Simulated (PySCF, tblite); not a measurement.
# C₁₈H₁₄BN: electronic excitations, NMR shifts

What do calculations give for the electronic excitations, NMR shifts of C₁₈H₁₄BN (`B1C2=C(C=C3C=CC=CN13)/C=C\C=C/c1ccccc12`)?

Computed with tblite 0.8.0 and PySCF 2.14.0 and routines of our own; the level stands in each step. Atoms count from 0.

### 1 The starting structure

34 atoms, charge 0, multiplicity 1; geometry from: force field, distance geometry or constructed start.

### 2 Relaxing the molecule with GFN2-xTB

What the job is given:

```
{"job": {"kind": "relax", "xc": "GFN2-xTB", "basis": "xTB"}, "charge": 0, "multiplicity": 1}
B      0.952600    -1.145000    -0.395500
C     -0.176900    -0.248700     0.235900
C      0.175900     0.949400     0.760400
C     -0.823400     1.838500     1.398900
C     -1.833700     2.411900     0.749800
C     -2.108700     2.199400    -0.689600
C     -2.450000     1.019200    -1.211800
C     -2.617000    -0.204300    -0.399900
C     -3.877100    -0.828600    -0.394300
C     -4.094300    -1.994200     0.344700
C     -3.045500    -2.564200     1.063800
C     -1.780600    -1.975400     1.045300
C     -1.553600    -0.794200     0.317800
C      1.587000     1.423800     0.764700
C      2.591600     0.712500     0.237500
C      3.974100     1.225600     0.268600
C      4.964600     0.500200    -0.268800
C      4.698700    -0.822800    -0.885700
C      3.459700    -1.319100    -0.921800
N      2.364900    -0.580000    -0.364400
H      0.710600    -2.201000    -0.856700
H     -0.628800     2.153600     2.421600
H     -2.405800     3.178100     1.264100
H     -2.164200     3.071000    -1.323000
H     -2.764200     0.991100    -2.243600
H     -4.710000    -0.398600    -0.949000
H     -5.068400    -2.455500     0.351000
H     -3.209100    -3.469000     1.635100
H     -0.969900    -2.439500     1.594600
H      1.800100     2.389400     1.217400
H      4.201800     2.188400     0.705700
H      5.975700     0.879700    -0.251300
H      5.520900    -1.382900    -1.308500
H      3.295000    -2.291200    -1.376400
```

Launch:

```
> OMP_NUM_THREADS=1 python large_run.py task.json out
```

The driver reads the jobs from task.json and runs them one after another.

The log of the run:

```text
step      E/eV     max force
  0   -1354.75625    3.036
  1   -1355.11564    1.004
  2   -1355.22731    0.968
  3   -1355.36102    0.798
  4   -1355.40957    0.461
  5   -1355.42912    0.387
  6   -1355.44288    0.373
  7   -1355.46170    0.383
  8   -1355.47516    0.324
  9   -1355.48470    0.207
 10   -1355.48996    0.139
 11   -1355.49338    0.143
 12   -1355.49613    0.109
 13   -1355.49834    0.093
 14   -1355.49988    0.104
 15   -1355.50124    0.076
 16   -1355.50236    0.070
 17   -1355.50313    0.055
 18   -1355.50364    0.040
 19   -1355.50413    0.044
 20   -1355.50470    0.044
 21   -1355.50527    0.041
 22   -1355.50575    0.040
 23   -1355.50611    0.037
 24   -1355.50638    0.034
 25   -1355.50659    0.029
 26   -1355.50676    0.025
 27   -1355.50690    0.021
 28   -1355.50702    0.021
 29   -1355.50714    0.022
 30   -1355.50723    0.018
```

The steps of the relaxation:

| step | energy from step 0 (eV) | largest force (eV/Å) |
| --- | --- | --- |
| 0 | 0.0000 | 3.0352 |
| 1 | -0.3594 | 1.0040 |
| 2 | -0.4711 | 0.9681 |
| 3 | -0.6048 | 0.7976 |
| 4 | -0.6533 | 0.4606 |
| 5 | -0.6729 | 0.3867 |
| 6 | -0.6866 | 0.3722 |
| 7 | -0.7055 | 0.3836 |
| 8 | -0.7189 | 0.3242 |
| 9 | -0.7285 | 0.2079 |
| 11 | -0.7371 | 0.1432 |
| 12 | -0.7399 | 0.1099 |
| 14 | -0.7436 | 0.1041 |
| 16 | -0.7461 | 0.0703 |
| 17 | -0.7469 | 0.0549 |
| 19 | -0.7479 | 0.0447 |
| 21 | -0.7490 | 0.0413 |
| 22 | -0.7495 | 0.0405 |
| 24 | -0.7501 | 0.0339 |
| 26 | -0.7505 | 0.0250 |
| 27 | -0.7507 | 0.0214 |
| 28 | -0.7508 | 0.0212 |
| 29 | -0.7509 | 0.0216 |
| 30 | -0.7510 | 0.0182 |

Close pairs (by a distance rule), those that changed most:

| bond | before (Å) | after (Å) | change (Å) |
| --- | --- | --- | --- |
| C2–C13 | 1.489 | 1.401 | -0.088 |
| B0–N19 | 1.521 | 1.439 | -0.083 |
| B0–C1 | 1.574 | 1.503 | -0.071 |
| C18–N19 | 1.434 | 1.367 | -0.066 |
| C16–C17 | 1.484 | 1.418 | -0.065 |
| C14–N19 | 1.444 | 1.384 | -0.059 |
| C14–C15 | 1.475 | 1.425 | -0.050 |
| C13–C14 | 1.339 | 1.382 | +0.043 |

The end geometry stands in the next job.

### 3 Electronic excitations: TDDFT PBE/def2-SVP

What the job is given:

```
{"job": {"kind": "uv", "basis": "def2-SVP", "grid": 1, "kgrid": 0, "vcut": 1.5, "nstates": 8, "ntriplets": 3, "tda": false, "delta": ["ip_vertical", "ea_vertical", "triplet_vertical"], "pop": true, "xc": "PBE"}, "charge": 0, "multiplicity": 1}
B      0.980416    -1.109871    -0.375565
C     -0.122583    -0.279140     0.219072
C      0.189923     0.954318     0.764392
C     -0.801385     1.850147     1.386660
C     -1.800546     2.431319     0.733020
C     -2.118026     2.202630    -0.676118
C     -2.421617     1.018857    -1.197081
C     -2.563760    -0.219972    -0.413865
C     -3.815327    -0.828672    -0.388086
C     -4.036656    -1.974630     0.351127
C     -2.991145    -2.541537     1.060151
C     -1.736255    -1.965994     1.008656
C     -1.503363    -0.799695     0.285212
C      1.518529     1.398042     0.771256
C      2.559468     0.671939     0.225125
C      3.894805     1.168936     0.246921
C      4.920096     0.458605    -0.283399
C      4.639265    -0.803532    -0.866367
C      3.364598    -1.257699    -0.874581
N      2.310952    -0.563240    -0.348147
H      0.828526    -2.165855    -0.861532
H     -0.608715     2.108597     2.421176
H     -2.416245     3.171083     1.232905
H     -2.151093     3.092846    -1.294685
H     -2.695934     0.946969    -2.242621
H     -4.626341    -0.383068    -0.948189
H     -5.018732    -2.424535     0.372014
H     -3.152850    -3.437084     1.642436
H     -0.911159    -2.416717     1.541142
H      1.747355     2.355443     1.215758
H      4.055625     2.134066     0.702601
H      5.932052     0.832008    -0.268587
H      5.432304    -1.393673    -1.296393
H      3.109747    -2.213136    -1.307694
```

With the program's defaults for keys left out, this is: TDDFT PBE/def2-SVP, vertical, gas phase, core orbitals frozen in the response, virtual orbitals cut by energy.

The log of the run:

```text
start: PBE on a coarse grid of 28641 points
cycle   1  E = -772.0495040533  dE =  3.135e+00  |g| = 7.755e-01  |ddm| = 7.958e+00
cycle   2  E = -771.6814695091  dE =  3.680e-01  |g| = 1.329e+00  |ddm| = 3.044e+00
cycle   3  E = -772.1376926338  dE = -4.562e-01  |g| = 5.785e-01  |ddm| = 2.536e+00
cycle   4  E = -772.2361446182  dE = -9.845e-02  |g| = 1.047e-01  |ddm| = 8.363e-01
cycle   5  E = -772.2364790950  dE = -3.345e-04  |g| = 9.669e-02  |ddm| = 2.333e-01
cycle   6  E = -772.2390922027  dE = -2.613e-03  |g| = 2.371e-02  |ddm| = 1.441e-01
cycle   7  E = -772.2392110904  dE = -1.189e-04  |g| = 1.100e-02  |ddm| = 3.935e-02
cycle   8  E = -772.2392447976  dE = -3.371e-05  |g| = 2.571e-03  |ddm| = 1.574e-02
final grid: 125782 points
cycle   9  E = -772.3971383557  dE = -8.547e-05  |g| = 1.864e-02  |ddm| = 1.182e-01
cycle  10  E = -772.3969513618  dE =  1.870e-04  |g| = 3.121e-02  |ddm| = 6.996e-02
cycle  11  E = -772.3972130194  dE = -2.617e-04  |g| = 9.123e-03  |ddm| = 5.084e-02
cycle  12  E = -772.3972375688  dE = -2.455e-05  |g| = 1.870e-03  |ddm| = 1.383e-02
cycle  13  E = -772.3972399175  dE = -2.349e-06  |g| = 5.727e-04  |ddm| = 2.851e-03
cycle  14  E = -772.3972399085  dE =  9.073e-09  |g| = 1.650e-04  |ddm| = 8.842e-04
cycle  15  E = -772.3972393292  dE =  5.793e-07  |g| = 5.689e-05  |ddm| = 3.008e-04
converged SCF energy = -772.3972393292
Vertical ionisation energy (delta-SCF) = 6.8408 eV   <S^2> = 0.754
Vertical lowest triplet (delta-SCF) = 2.5059 eV   <S^2> = 2.013

Static polarisability (au): isotropic 225.910, principal 135.584 208.627 333.519

Singlet excitations
state   eV       nm        f      main configurations
  1   3.1178    397.7   0.02537   H->L 0.66, H->L+1 0.19, H-1->L 0.10
  2   3.3610    368.9   0.03271   H-1->L 0.62, H->L 0.17, H->L+1 0.08
  3   3.3905    365.7   0.07633   H->L+1 0.41, H-1->L 0.26, H->L+2 0.23
  4   3.6428    340.4   0.00441   H-1->L+1 0.66, H->L+2 0.28
  5   3.7545    330.2   0.06606   H-2->L 0.35, H->L+2 0.21, H-1->L+1 0.19
  6   3.8122    325.2   0.09137   H-2->L 0.56, H->L+2 0.14, H->L+1 0.08
  7   3.9941    310.4   0.02311   H-3->L 0.76, H-2->L+1 0.14
  8   4.0739    304.3   0.02120   H-2->L+1 0.73

Triplet excitations (Tamm-Dancoff, eV): 2.3902 2.7667 3.2805
```

Wall time 3.5 min (1 thread of Arm Neoverse N1, shared host); peak memory 0.61 GiB.

Warnings kept with the result: ea_vertical: open-shell SCF did not converge.

Frontier orbitals and where they lie:

| orbital | eV | atoms |
| --- | --- | --- |
| HOMO−4 | -6.46 | C2 16 %, C1 13 %, C6 11 % |
| HOMO−3 | -6.03 | C4 18 %, C3 17 %, C7 14 % |
| HOMO−2 | -5.80 | C11 26 %, C8 24 %, C9 15 % |
| HOMO−1 | -5.39 | C5 15 %, C6 14 %, C7 12 % |
| HOMO | -4.79 | C13 20 %, C1 17 %, B0 16 % |
| LUMO | -2.08 | C18 23 %, C16 21 %, C15 21 % |
| LUMO+1 | -1.80 | C2 17 %, C17 11 %, B0 10 % |
| LUMO+2 | -1.24 | C5 16 %, C6 16 %, C10 10 % |
| LUMO+3 | -0.70 | C3 9 %, C14 9 %, B0 9 % |

With each of the 8 states as a Gaussian band of 0.4 eV half-width at 1/e, the curve within the window shown has maxima at 335 nm (ε 9,600) L/(mol cm). Beyond the last state computed it falls off for lack of states. The curve at chosen wavelengths:

```
 nm  ε (L/mol/cm)
283          1643
291          3027
300          4987
308          6758
316          8219
325          9245
333          9581
341          9476
350          8998
358          8371
366          7625
375          6697
383          5832
391          4968
399          4139
408          3285
416          2618
424          2049
433          1524
441          1153
449           860
458           611
466           445
474           322
483           221
491           157
```

Further results of this job:

| property | computed |
| --- | --- |
| dipole moment (D) | 2.76 |
| polarisability (Å³) | 33.48 |
| HOMO–LUMO gap (eV) | 2.71 |
| −ε(HOMO) (eV) | 4.79 |

### 4 NMR shifts: GIAO PBE/pcSseg-1

The job, as its differences from that of step 3:

```diff
@@ -1,2 +1,2 @@
-{"job": {"kind": "uv", "basis": "def2-SVP", "grid": 1, "kgrid": 0, "vcut": 1.5, "nstates": 8, "ntriplets": 3, "tda": false, "delta": ["ip_vertical", "ea_vertical", "triplet_vertical"], "pop": true, "xc": "PBE"}, "charge": 0, "multiplicity": 1}
+{"job": {"kind": "nmr", "basis": "pcSseg-1", "pop": false, "xc": "PBE"}, "charge": 0, "multiplicity": 1}
 B      0.980416    -1.109871    -0.375565
```

Method: GIAO PBE/pcSseg-1 NMR shielding, non-relativistic, gas phase.

The log of the run:

```text
start: PBE on a coarse grid of 28641 points
cycle   1  E = -772.5022079706  dE =  3.301e+00  |g| = 8.304e-01  |ddm| = 6.350e+00
cycle   2  E = -772.1119281810  dE =  3.903e-01  |g| = 1.394e+00  |ddm| = 2.798e+00
cycle   3  E = -772.5968640277  dE = -4.849e-01  |g| = 6.102e-01  |ddm| = 2.419e+00
cycle   4  E = -772.7039552309  dE = -1.071e-01  |g| = 1.074e-01  |ddm| = 7.725e-01
cycle   5  E = -772.7044224653  dE = -4.672e-04  |g| = 9.584e-02  |ddm| = 1.992e-01
cycle   6  E = -772.7069123363  dE = -2.490e-03  |g| = 2.530e-02  |ddm| = 1.286e-01
cycle   7  E = -772.7070458128  dE = -1.335e-04  |g| = 1.158e-02  |ddm| = 3.514e-02
cycle   8  E = -772.7070792130  dE = -3.340e-05  |g| = 2.699e-03  |ddm| = 1.407e-02
final grid: 267195 points
cycle   9  E = -772.8671598091  dE = -9.445e-05  |g| = 1.958e-02  |ddm| = 1.291e-01
cycle  10  E = -772.8669588592  dE =  2.009e-04  |g| = 3.283e-02  |ddm| = 6.693e-02
cycle  11  E = -772.8672400398  dE = -2.812e-04  |g| = 9.628e-03  |ddm| = 4.792e-02
cycle  12  E = -772.8672665727  dE = -2.653e-05  |g| = 1.983e-03  |ddm| = 1.280e-02
cycle  13  E = -772.8672678037  dE = -1.231e-06  |g| = 6.528e-04  |ddm| = 2.642e-03
cycle  14  E = -772.8672695311  dE = -1.727e-06  |g| = 1.702e-04  |ddm| = 7.886e-04
cycle  15  E = -772.8672674166  dE =  2.114e-06  |g| = 5.861e-05  |ddm| = 2.641e-04
converged SCF energy = -772.8672674166

GIAO shielding tensors (ppm)
atom      isotropic    diamagn.    paramagn.     s11        s22        s33       span
  0 B       67.592     203.002    -135.410     28.996     66.584    107.194     78.199
  1 C       28.998     259.090    -230.092    -76.508      4.308    159.193    235.700
  2 C       27.501     258.049    -230.549    -70.001     -0.715    153.218    223.219
  3 C       40.282     255.682    -215.400    -64.479     48.097    137.229    201.708
  4 C       43.113     254.936    -211.823    -58.860     46.222    141.977    200.837
  5 C       44.856     256.083    -211.227    -55.573     49.959    140.181    195.754
  6 C       39.569     253.670    -214.100    -64.966     44.628    139.047    204.012
  7 C       40.299     254.723    -214.424    -53.592     20.281    154.207    207.799
  8 C       52.109     244.076    -191.967    -46.783     40.849    162.259    209.041
  9 C       54.773     253.046    -198.273    -52.815     45.070    172.064    224.879
 10 C       53.095     252.367    -199.272    -54.091     42.455    170.922    225.014
 11 C       48.269     248.125    -199.856    -50.004     40.753    154.058    204.062
 12 C       31.618     256.207    -224.589    -57.558     -1.810    154.221    211.779
 13 C       66.451     253.746    -187.296    -12.794     71.506    140.640    153.434
 14 C       42.602     250.853    -208.250    -36.710     10.606    153.911    190.621
 15 C       50.422     249.987    -199.565    -47.351     49.618    148.999    196.350
 16 C       53.299     251.166    -197.866    -50.507     39.307    171.097    221.604
 17 C       65.093     257.153    -192.060    -35.859     63.380    167.757    203.616
 18 C       39.782     245.992    -206.210    -51.094     46.431    124.009    175.104
 19 N       45.661     333.160    -287.498    -82.653    -25.708    245.346    327.999
 20 H       25.865      36.668     -10.803     22.102     24.082     31.410      9.307
 21 H       24.497      31.547      -7.050     21.833     25.299     26.359      4.526
 22 H       25.176      29.220      -4.044     22.535     26.072     26.922      4.387
 23 H       25.293      30.654      -5.361     22.666     26.171     27.042      4.377
 24 H       24.579      31.956      -7.377     22.133     25.274     26.331      4.198
 25 H       24.489      30.546      -6.057     21.083     23.671     28.711      7.628
 26 H       24.247      27.156      -2.909     21.284     24.944     26.513      5.229
 27 H       24.227      29.325      -5.099     21.235     24.542     26.903      5.668
 28 H       24.475      34.964     -10.489     20.968     22.473     29.984      9.016
 29 H       24.832      36.300     -11.468     19.905     24.193     30.399     10.494
 30 H       24.155      31.204      -7.049     20.209     23.529     28.728      8.519
 31 H       24.479      27.152      -2.672     21.687     24.848     26.903      5.216
 32 H       24.870      28.100      -3.230     21.971     25.572     27.068      5.098
 33 H       23.414      30.851      -7.437     18.194     23.532     28.516     10.321
```

It took 69 s on 1 thread of Arm Neoverse N1, shared host; peak memory 0.62 GiB.

Shifts follow as δ = σ(reference) − σ, with reference shieldings (ppm) from runs at the same level and on the same kind of geometry: ¹H TMS 31.64, ¹³C TMS 182.6, ¹⁵N NH3 267.3, ¹¹B BF3·OEt2 94.2. The references are single molecules in the gas phase, so shifts against H2O, NH3 or PH3 are not on the usual liquid scales.

| atoms | environment | σ (ppm) | δ (ppm) |
| --- | --- | --- | --- |
| C2 | fully substituted alkene carbon | 27.5 | 155.1 |
| C1 | fully substituted alkene carbon | 29.0 | 153.6 |
| C12 | substituted aromatic carbon | 31.6 | 151.0 |
| C6 | alkene CH | 39.6 | 143.1 |
| C18 | alkene carbon bearing nitrogen | 39.8 | 142.8 |
| C3 | alkene CH | 40.3 | 142.3 |
| C7 | substituted aromatic carbon | 40.3 | 142.3 |
| C14 | alkene carbon bearing nitrogen | 42.6 | 140.0 |
| C4 | alkene CH | 43.1 | 139.5 |
| C5 | alkene CH | 44.9 | 137.8 |
| C11 | aromatic CH | 48.3 | 134.4 |
| C15 | alkene CH | 50.4 | 132.2 |
| C8 | aromatic CH | 52.1 | 130.5 |
| C10 | aromatic CH | 53.1 | 129.5 |
| C16 | alkene CH | 53.3 | 129.3 |
| C9 | aromatic CH | 54.8 | 127.9 |
| C17 | β carbon of an enol-ether or enamine type C=C | 65.1 | 117.5 |
| C13 | β carbon of an enol-ether or enamine type C=C | 66.5 | 116.2 |
| H33 | hydrogen on an alkene carbon bearing nitrogen | 23.41 | 8.23 |
| H30 | hydrogen on an alkene CH | 24.16 | 7.48 |
| H27 | hydrogen on an aromatic CH | 24.23 | 7.41 |
| H26 | hydrogen on an aromatic CH | 24.25 | 7.39 |
| H28 | hydrogen on an aromatic CH | 24.48 | 7.16 |
| H31 | hydrogen on an alkene CH | 24.48 | 7.16 |
| H25 | hydrogen on an aromatic CH | 24.49 | 7.15 |
| H21 | hydrogen on an alkene CH | 24.50 | 7.14 |
| H24 | hydrogen on an alkene CH | 24.58 | 7.06 |
| H29 | hydrogen on a β carbon of an enol-ether or enamine type C=C | 24.83 | 6.81 |
| H32 | hydrogen on a β carbon of an enol-ether or enamine type C=C | 24.87 | 6.77 |
| H22 | hydrogen on an alkene CH | 25.18 | 6.46 |
| H23 | hydrogen on an alkene CH | 25.29 | 6.35 |
| H20 | hydrogen on a boron bonded to C, N, in a 6-membered ring | 25.86 | 5.78 |
| B0 | boron bonded to C, N, H, in a 6-membered ring | 67.6 | 26.6 |
| N19 | enamine nitrogen | 45.7 | 221.7 |

Ring of atoms B0, C1, C2, C13, C14, N19: NICS(0) -7.5, NICS(1) -9.6, NICS(1)zz -25.0 ppm.

Ring of atoms C1, C2, C3, C4, C5, C6, C7, C12: NICS(0) 1.9, NICS(1) -3.2, NICS(1)zz 6.0 ppm.

Ring of atoms C7, C8, C9, C10, C11, C12: NICS(0) -7.3, NICS(1) -10.0, NICS(1)zz -26.3 ppm.

### 5 What came out

| quantity | value |
| --- | --- |
| lowest singlet (PBE/def2-SVP) | 3.12 eV (398 nm), f = 0.025 |
| brightest single state of those computed | state 6, 3.81 eV, f = 0.091 |
| lowest triplet | 2.39 eV |
| vertical ionisation energy (ΔSCF) | 6.84 eV |
| ¹³C shifts against TMS (PBE/pcSseg-1) | 155.1, 153.6, 151.0, 143.1, 142.8, 142.3, 142.3, 140.0, 139.5, 137.8, 134.4, 132.2, 130.5, 129.5 ppm and more |
| ¹H shifts against TMS (PBE/pcSseg-1) | 8.23, 7.48, 7.41, 7.39, 7.16, 7.16, 7.15, 7.14, 7.06, 6.81, 6.77, 6.46, 6.35, 5.78 ppm |
| ¹¹B shifts against BF3·OEt2 (PBE/pcSseg-1) | 26.6 ppm |
| ¹⁵N shifts against NH3 (PBE/pcSseg-1) | 221.7 ppm |

In words: The lowest triplet lies 0.73 eV below the lowest singlet (triplets in Tamm-Dancoff, singlets in full TDDFT). The orbital energy would give 4.79 eV for ionisation, ΔSCF gives 6.84 eV. At PBE/pcSseg-1: The largest span, 328 ppm, is at N19, where the paramagnetic term is -287 ppm. NICS(1)zz of -25 ppm above the planar ring from B0 marks a diatropic (aromatic) ring current. NICS(1)zz of -26 ppm above the planar ring from C7 marks a diatropic (aromatic) ring current.
